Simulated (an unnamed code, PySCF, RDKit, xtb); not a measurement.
# Isomers of TiHSF3, a sample narrowed down, part 2 of 2

Which of a sample of isomers of TiHSF3 is the most stable in the gas at 298.15 K, and what are its properties? The sample is small against all isomers, and the most stable one of this formula need not be in it. One structure proposed beforehand is put among the starts (marked given), to see whether the search confirms or beats it.

xtb, the unnamed code and PySCF; isolated molecules.

## 12. The ranking

Energies in kcal/mol from c272a; G adds the thermal terms to the CCSD(T)/def2-SVP + MP2/def2-TZVPP - MP2/def2-SVP energy.

```csv
label,SMILES,spin,PBE0-D4/def2-SVP,HF/def2-SVP,MP2/def2-SVP,CCSD(T)/def2-SVP + MP2/def2-TZVPP - MP2/def2-SVP,G,share at equilibrium,T1
c272a,[F][Ti]([F])([F])[SH],singlet,0.0,0.0,0.0,0.0,0.0,100.0 %,0.022
c945,[F][Ti]([F])([F])[SH],triplet,58.5,5.2,66.5,59.9,57.4,< 0.1 %,0.022
c434,[F][TiH]1([F])[F][S]1 ‡,singlet,89.8,90.0,96.9,86.0,85.5,< 0.1 %,0.023
```

‡ marks the bonded skeleton alone, with all bonds drawn single: no Lewis structure was assigned that passes a check against the bond lengths.

Lowest found: c272a, `[F][Ti]([F])([F])[SH]`, a singlet of point group Cs. Bond lengths: F1–Ti5 1.729 Å, F2–Ti5 1.722 Å, F3–Ti5 1.729 Å, S4–Ti5 2.272 Å, S4–H6 1.356 Å. Angles: F1–Ti5–F2 111.9°, F1–Ti5–F3 107.4°, F1–Ti5–S4 109.5°, F2–Ti5–F3 111.9°, F2–Ti5–S4 106.7°, F3–Ti5–S4 109.5°, Ti5–S4–H6 89.9°.

```xyz
6

F    -0.5964   -0.8030    1.5563
F     1.9481   -0.8242    0.2546
F    -0.4687   -1.3762   -1.1682
S     0.1197    1.7531   -0.3735
Ti    0.2714   -0.4641    0.1002
H    -1.2321    1.6503   -0.4157
```

## 13. Density, orbitals and dipole (PBE0/def2-TZVPD)

The input, input.yaml:

```yaml
basis:
  gaussian: {orbitals: def2-TZVPD}
crystal:
  periodic: [false, false, false]
  atoms:
    - {symbol: F, position_ang: [-0.596441, -0.802958, 1.556288]}
    - {symbol: F, position_ang: [1.948096, -0.824153, 0.254616]}
    - {symbol: F, position_ang: [-0.468656, -1.376157, -1.168183]}
    - {symbol: S, position_ang: [0.119713, 1.753052, -0.373466]}
    - {symbol: Ti, position_ang: [0.271402, -0.464088, 0.100166]}
    - {symbol: H, position_ang: [-1.232113, 1.650304, -0.415719]}
hamiltonian: {xc: {name: PBE0}}
output: {forces: true, orbitals: {seedname: orbitals}}
```

Started as:

```bash
$ dft run input.yaml --threads 2 --pin off --max-ram 5220MiB --events-out events.jsonl --progress --plain --runs-dir runs
```

The program printed, cut to the lines that bear on the results:

```text
Warning: RAYON_NUM_THREADS=2 ignored (pool sized by the plan → 2); use --threads N
Functional definition: PBE0
  name "PBE0"
[...]
1447 factors; their error is unknown
[...]
mean field -42111.72446115 eV, -1547.5773295950 hartree, gradient 4.3e-5 eV, S^2 0.000000; 0 other end points of the search recorded, 0 dependent functions left out
[...]
reference -42111.72451566 eV, -1547.5773315985 hartree; 33, 33 occupied and 190, 190 virtual orbitals, 1447 factors
Total energy: -42111.72451566 eV, -1547.5773315985 hartree
Atom 0 at    -0.596441    -0.802958     1.556288 Å, force    -0.297840    -0.121973     0.524684 eV/Å
Atom 1 at     1.948096    -0.824153     0.254616 Å, force     0.630731    -0.118214     0.054469 eV/Å
Atom 2 at    -0.468656    -1.376157    -1.168183 Å, force    -0.251845    -0.328279    -0.455750 eV/Å
Atom 3 at     0.119713     1.753052    -0.373466 Å, force    -0.183752     0.092803    -0.028208 eV/Å
Atom 4 at     0.271402    -0.464088     0.100166 Å, force    -0.082781     0.443603    -0.097225 eV/Å
Atom 5 at    -1.232113     1.650304    -0.415719 Å, force     0.185486     0.032060     0.002029 eV/Å
Dipole moment:    -0.129383     0.103398    -0.027891 e Å
```

It took 6.3 s on 2 threads of Intel Xeon 6975P-C (Granite Rapids), shared host; peak memory 0.7 GiB.

## 14. Frequencies after a tight-binding relaxation (GFN2-xTB)

The input, start.xyz:

```xyz
6
c272a
F     -0.596441    -0.802958     1.556288
F      1.948096    -0.824153     0.254616
F     -0.468656    -1.376157    -1.168183
S      0.119713     1.753052    -0.373466
Ti     0.271402    -0.464088     0.100166
H     -1.232113     1.650304    -0.415719
```

Started as:

```bash
$ xtb start.xyz --gfn 2 --ohess tight
```

The program printed, cut to the lines that bear on the results:

```text
* xtb version 6.7.1
[...]
          :  # basis functions                  33          :
[...]
          :  # electrons                        32          :
[...]
          :  Hamiltonian                  GFN2-xTB          :
[...]
          :  net charge                          0          :
          :  unpaired electrons                  0          :
[...]
   *** convergence criteria satisfied after 12 iterations ***
[...]
   *** GEOMETRY OPTIMIZATION CONVERGED AFTER 8 ITERATIONS ***
[...]
   *** convergence criteria satisfied after 3 iterations ***
[...]
         ::                     SUMMARY                     ::
         :::::::::::::::::::::::::::::::::::::::::::::::::::::
         :: total energy             -19.863499464427 Eh    ::
         :: gradient norm              0.000101723857 Eh/a0 ::
         :: HOMO-LUMO gap              2.399168319159 eV    ::
         ::.................................................::
         :: SCC energy               -19.921606114550 Eh    ::
         :: -> isotropic ES            0.080787434007 Eh    ::
         :: -> anisotropic ES         -0.005763433750 Eh    ::
         :: -> anisotropic XC         -0.001043063209 Eh    ::
         :: -> dispersion             -0.003075051116 Eh    ::
         :: repulsion energy           0.058106650123 Eh    ::
         :: add. restraining           0.000000000000 Eh    ::
         :: total charge               0.000000000000 e     ::
         :::::::::::::::::::::::::::::::::::::::::::::::::::::
[...]
        16        2.0000           -0.4194672             -11.4143 (HOMO)
        17                         -0.3312994              -9.0151 (LUMO)
[...]
     #   Z          covCN         q      C6AA      α(0)
     1   9 F        0.664    -0.389    13.404     4.322
     2   9 F        0.664    -0.385    13.354     4.313
     3   9 F        0.664    -0.389    13.404     4.322
     4  16 S        1.752    -0.265   152.444    20.782
     5  22 Ti       2.823     1.226   100.745    24.511
     6   1 H        0.922     0.202     1.089     1.632
[...]
          | TOTAL ENERGY              -19.863499464427 Eh   |
          | TOTAL ENTHALPY            -19.841239002563 Eh   |
          | TOTAL FREE ENERGY         -19.882737892680 Eh   |
          | GRADIENT NORM               0.000101735680 Eh/α |
[...]
```

Hardware: 2 threads of Intel Xeon 6975P-C (Granite Rapids), shared host.

## 15. Electronic excitations (TD-PBE0/def2-SVPD)

An in-house driver calls PySCF's response routines at TD-PBE0/def2-SVPD; it has no typed input.

The program printed:

```text
coarse grid: 32144 points
cycle   1  E = -1546.6999723018  dE =  1.107e-01  |g| = 1.165e+00  |ddm| = 3.129e+00
cycle   2  E = -1539.0896665424  dE =  7.610e+00  |g| = 7.128e+00  |ddm| = 3.664e+00
cycle   3  E = -1546.8832180133  dE = -7.794e+00  |g| = 8.070e-01  |ddm| = 2.833e+00
cycle   4  E = -1546.9486351219  dE = -6.542e-02  |g| = 3.863e-01  |ddm| = 5.573e-01
cycle   5  E = -1546.9864456536  dE = -3.781e-02  |g| = 7.688e-02  |ddm| = 3.370e-01
cycle   6  E = -1546.9876214417  dE = -1.176e-03  |g| = 1.994e-02  |ddm| = 6.406e-02
cycle   7  E = -1546.9876826752  dE = -6.123e-05  |g| = 1.075e-02  |ddm| = 1.833e-02
cycle   8  E = -1546.9877095999  dE = -2.692e-05  |g| = 1.313e-03  |ddm| = 9.484e-03
cycle   9  E = -1546.9877100950  dE = -4.951e-07  |g| = 5.187e-04  |ddm| = 1.840e-03
final grid: 65184 points
cycle  10  E = -1546.9877321430  dE =  8.317e-08  |g| = 1.119e-03  |ddm| = 1.619e-03
cycle  11  E = -1546.9877302380  dE =  1.905e-06  |g| = 3.157e-03  |ddm| = 2.946e-03
cycle  12  E = -1546.9877324174  dE = -2.179e-06  |g| = 1.794e-04  |ddm| = 2.222e-03
cycle  13  E = -1546.9877324248  dE = -7.358e-09  |g| = 4.810e-05  |ddm| = 1.794e-04
cycle  14  E = -1546.9877324252  dE = -4.250e-10  |g| = 1.578e-05  |ddm| = 4.080e-05
converged SCF energy = -1546.9877324252

Static polarisability (au): isotropic 55.712, principal 47.912 48.918 70.305

Singlet excitations
state   eV       nm        f      main configurations
  1   3.5240    351.8   0.00036   H->L 1.00
  2   4.0545    305.8   0.02029   H->L+1 0.87, H-1->L+2 0.08
  3   4.3678    283.9   0.00209   H->L+2 0.99
  4   4.5704    271.3   0.00377   H-1->L 0.95
  5   4.6671    265.7   0.00143   H-1->L+1 0.98
  6   5.0565    245.2   0.00038   H->L+3 0.99
  7   5.2553    235.9   0.00102   H->L+4 0.90, H-1->L+2 0.10
  8   6.1162    202.7   0.00257   H-1->L+3 0.99

Triplet excitations (Tamm-Dancoff, eV): 3.3133 3.3929 4.0414
```

The roots found:

```csv
excited state,energy (eV),strength
1,3.524,0.0004
2,4.054,0.0203
3,4.368,0.0021
4,4.570,0.0038
5,4.667,0.0014
6,5.056,0.0004
7,5.255,0.0010
8,6.116,0.0026
```

## 16. NMR shieldings (GIAO PBE0/pcSseg-1)

An in-house driver calls PySCF's response routines at GIAO PBE0/pcSseg-1; it has no typed input.

The program printed:

```text
coarse grid: 32144 points
cycle   1  E = -1546.9661563125  dE =  1.502e-01  |g| = 1.306e+00  |ddm| = 2.656e+00
cycle   2  E = -1537.5633588903  dE =  9.403e+00  |g| = 8.570e+00  |ddm| = 3.268e+00
cycle   3  E = -1547.1163527257  dE = -9.553e+00  |g| = 1.081e+00  |ddm| = 2.554e+00
cycle   4  E = -1547.2489977373  dE = -1.326e-01  |g| = 4.172e-01  |ddm| = 4.914e-01
cycle   5  E = -1547.2856340898  dE = -3.664e-02  |g| = 8.808e-02  |ddm| = 3.062e-01
cycle   6  E = -1547.2867615730  dE = -1.127e-03  |g| = 3.034e-02  |ddm| = 5.266e-02
cycle   7  E = -1547.2868753253  dE = -1.138e-04  |g| = 1.494e-02  |ddm| = 1.699e-02
cycle   8  E = -1547.2869242217  dE = -4.890e-05  |g| = 7.421e-04  |ddm| = 1.122e-02
cycle   9  E = -1547.2869243848  dE = -1.631e-07  |g| = 5.738e-04  |ddm| = 1.324e-03
final grid: 65184 points
cycle  10  E = -1547.2869733362  dE =  2.339e-07  |g| = 1.475e-03  |ddm| = 1.582e-03
cycle  11  E = -1547.2869699715  dE =  3.365e-06  |g| = 4.437e-03  |ddm| = 3.581e-03
cycle  12  E = -1547.2869737734  dE = -3.802e-06  |g| = 1.479e-04  |ddm| = 2.598e-03
cycle  13  E = -1547.2869737784  dE = -4.998e-09  |g| = 3.473e-05  |ddm| = 1.450e-04
cycle  14  E = -1547.2869737786  dE = -2.356e-10  |g| = 1.289e-05  |ddm| = 3.461e-05
converged SCF energy = -1547.2869737786

GIAO shielding tensors (ppm)
atom      isotropic    diamagn.    paramagn.     s11        s22        s33       span
  0 F     -165.535     478.715    -644.250   -435.546   -391.444    330.386    765.932
  1 F     -208.621     478.913    -687.534   -577.072   -392.518    343.727    920.799
  2 F     -165.548     478.710    -644.258   -435.638   -391.404    330.397    766.035
  3 S      128.491    1056.584    -928.093   -727.199    375.097    737.574   1464.773
  4 Ti    -443.919    1606.620   -2050.539   -777.488   -564.702     10.432    787.921
  5 H       25.058      27.627      -2.569     23.898     25.413     25.864      1.966
```

Isotropic shieldings, averaged over atoms that the bond graph makes equivalent (absolute, not shifts):

```csv
atoms,shielding (ppm)
"F1, F2, F3",-179.9
S4,128.5
Ti5,-443.9
H6,25.06
```

## 17. The cation at the same geometry (PBE0/def2-TZVPD)

Edit input.yaml of step 13 so:

```diff
@@ -1,3 +1 @@
-basis:
-  gaussian: {orbitals: def2-TZVPD}
 crystal:
@@ -11,3 +9,6 @@
     - {symbol: H, position_ang: [-1.232113, 1.650304, -0.415719]}
-hamiltonian: {xc: {name: PBE0}}
-output: {forces: true, orbitals: {seedname: orbitals}}
+basis:
+  gaussian: {orbitals: def2-TZVPD}
+total_charge: 1
+magnetization: {spin_polarized: true, initial_magnetization: 1}
+hamiltonian: {xc: pbe0}
```

Started as:

```bash
$ dft run input.yaml --threads 2 --pin off --max-ram 5220MiB --events-out events.jsonl --progress --plain --runs-dir runs
```

The program printed:

```text
Warning: RAYON_NUM_THREADS=2 ignored (pool sized by the plan → 2); use --threads N
[... 2 set-up lines as earlier in the session ...]
  parameter a = 0.25
  parameter kappa = 0.804
  parameter beta = 0.06672455060314922
  exchange = (1 - a)*pbe_x(kappa = kappa, mu = beta*pi^2/3) + a*exact_x
  correlation = pbe_c(beta = beta)
1447 factors; their error is unknown
mean field evaluation 1: about -42084.8479 eV, gradient 7.2e1 eV
mean field evaluation 2: about -41834.7408 eV, gradient 3.1e2 eV
mean field evaluation 4: about -42099.9564 eV, gradient 1.7e1 eV
mean field evaluation 8: about -42100.9702 eV, gradient 1.6e-1 eV
mean field evaluation 16: about -42101.1314 eV, gradient 1.4e-3 eV
mean field -42101.13143390 eV, -1547.1880430241 hartree, gradient 1.4e-5 eV, S^2 0.755885; 2 other end points of the search recorded, 0 dependent functions left out
reference -42101.13148186 eV, -1547.1880447865 hartree; 33, 32 occupied and 190, 191 virtual orbitals, 1447 factors
Total energy: -42101.13148186 eV, -1547.1880447865 hartree
```

It took 9.9 s on 2 threads of Intel Xeon 6975P-C (Granite Rapids), shared host; peak memory 0.88 GiB.

Difference from the parent: 10.59 eV.

## 18. The anion at the same geometry (PBE0/def2-TZVPD)

The input, input.yaml:

```yaml
crystal:
  periodic: [false, false, false]
  atoms:
    - symbol: F
      position_ang: [-0.596441, -0.802958, 1.556288]
    - symbol: F
      position_ang: [1.948096, -0.824153, 0.254616]
    - symbol: F
      position_ang: [-0.468656, -1.376157, -1.168183]
    - symbol: S
      position_ang: [0.119713, 1.753052, -0.373466]
    - symbol: Ti
      position_ang: [0.271402, -0.464088, 0.100166]
    - symbol: H
      position_ang: [-1.232113, 1.650304, -0.415719]
basis:
  gaussian:
    orbitals: def2-TZVPD
total_charge: -1
magnetization:
  spin_polarized: true
  initial_magnetization: 1
hamiltonian:
  xc: pbe0
scf:
  lower_state_search: "off"
```

Started as:

```bash
$ dft run input.yaml --threads 2 --pin off --max-ram 5220MiB --events-out events.jsonl --progress --plain --runs-dir runs
```

The program printed, cut to the lines that bear on the results:

```text
Warning: RAYON_NUM_THREADS=2 ignored (pool sized by the plan → 2); use --threads N
[... 2 set-up lines as earlier in the session ...]
[...]
1447 factors; their error is unknown
[...]
mean field -42112.85510393 eV, -1547.6188799510 hartree, gradient 7.9e-6 eV, S^2 0.752243; 0 other end points of the search recorded, 0 dependent functions left out
reference -42112.85515458 eV, -1547.6188818123 hartree; 34, 33 occupied and 189, 190 virtual orbitals, 1447 factors
Total energy: -42112.85515458 eV, -1547.6188818123 hartree
Checks for a lower state left out: stability, starts, cluster_reference, orbital_swaps, neighbouring_geometries, increment
```

It took 8.1 s on 2 threads of Intel Xeon 6975P-C (Granite Rapids), shared host; peak memory 0.78 GiB.

Parent less the species with the added electron: 1.13 eV.

## 19. The triplet at the same geometry (PBE0/def2-TZVPD)

The input, input.yaml:

```yaml
crystal:
  periodic: [false, false, false]
  atoms:
    - {symbol: F, position_ang: [-0.596441, -0.802958, 1.556288]}
    - {symbol: F, position_ang: [1.948096, -0.824153, 0.254616]}
    - {symbol: F, position_ang: [-0.468656, -1.376157, -1.168183]}
    - {symbol: S, position_ang: [0.119713, 1.753052, -0.373466]}
    - {symbol: Ti, position_ang: [0.271402, -0.464088, 0.100166]}
    - {symbol: H, position_ang: [-1.232113, 1.650304, -0.415719]}
basis:
  gaussian:
    orbitals: def2-TZVPD
magnetization:
  spin_polarized: true
  initial_magnetization: 2
hamiltonian:
  xc: pbe0
```

Started as:

```bash
$ dft run input.yaml --threads 2 --pin off --max-ram 5220MiB --events-out events.jsonl --progress --plain --runs-dir runs
```

The program printed, cut to the lines that bear on the results:

```text
Warning: RAYON_NUM_THREADS=2 ignored (pool sized by the plan → 2); use --threads N
[... 7 set-up lines as earlier in the session ...]
1447 factors; their error is unknown
mean field evaluation 1: about -42101.4192 eV, gradient 4.5e1 eV
mean field evaluation 2: about -42060.8544 eV, gradient 1.0e2 eV
mean field evaluation 4: about -42107.8083 eV, gradient 5.9e0 eV
mean field evaluation 8: about -42107.9337 eV, gradient 2.4e-1 eV
mean field evaluation 16: about -42108.1000 eV, gradient 4.9e-3 eV
mean field evaluation 32: about -42108.1000 eV, gradient 5.4e-5 eV
mean field -42108.09999784 eV, -1547.4441330254 hartree, gradient 2.3e-6 eV, S^2 2.006518; 6 other end points of the search recorded, 0 dependent functions left out
reference -42108.10004943 eV, -1547.4441349211 hartree; 34, 32 occupied and 189, 191 virtual orbitals, 1447 factors
Total energy: -42108.10004943 eV, -1547.4441349211 hartree
```

It took 33 s on 2 threads of Intel Xeon 6975P-C (Granite Rapids), shared host; peak memory 1.3 GiB.

It lies 3.62 eV above the singlet.

## 20. Results

The summary covers parts 1 to 2.

| quantity | value |
| --- | --- |
| lowest structure found | [F][Ti]([F])([F])[SH], singlet, Cs |
| next finalist | [F][Ti]([F])([F])[SH], triplet, 57.4 kcal/mol higher in G |
| share at equilibrium, among the finalists | 100.0 % |
| funnel | 8 starts, 3 minima at GFN2-xTB, 4 screening runs, 3 relaxed, 3 ranked |
| harmonic wavenumbers, lowest and highest (PBE0-D4/def2-SVP) | 82 and 2685 cm⁻¹ |
| rotational constants, same geometry | 0.1092, 0.06801, 0.06618 cm⁻¹ |
| dipole moment (PBE0/def2-TZVPD) | 0.81 D |
| HOMO energy (PBE0/def2-TZVPD) | -8.38 eV |
| LUMO energy (PBE0/def2-TZVPD) | -3.06 eV |
| HOMO–LUMO gap (PBE0/def2-TZVPD) | 5.32 eV |
| lowest excitation (TD-PBE0/def2-SVPD) | 3.52 eV (f = 0.000) |
| strongest of the states computed, same level | 4.05 eV (f = 0.020) |
| lowest triplet excitation, same level, Tamm-Dancoff | 3.31 eV |
| vertical ionisation energy | 10.59 eV |
| vertical electron affinity | 1.13 eV |
| vertical triplet less singlet | +3.62 eV |

In words: `[F][Ti]([F])([F])[SH]` comes out lowest. Among the finalists first place is clear (57.4 kcal/mol); structures outside the list aren't covered. PBE0-D4/def2-SVP, HF/def2-SVP and MP2/def2-SVP already put its bonding pattern lowest among the structures in one piece. A large T1 diagnostic among the finalists warns that one reference determinant may not suffice. It concerns: the winner; the finalist [F][TiH]1([F])[F][S]1 ‡ (singlet). The structure proposed beforehand is the winner. The search is not exhaustive (a finite list of starts, one conformer a finalist), so a lower isomer can't be ruled out. Only 1 drawn pattern was tried, so whole families of isomers are missing, and the result ranks this sample alone.

‡ marks the bonded skeleton alone, with all bonds drawn single: no Lewis structure was assigned that passes a check against the bond lengths.
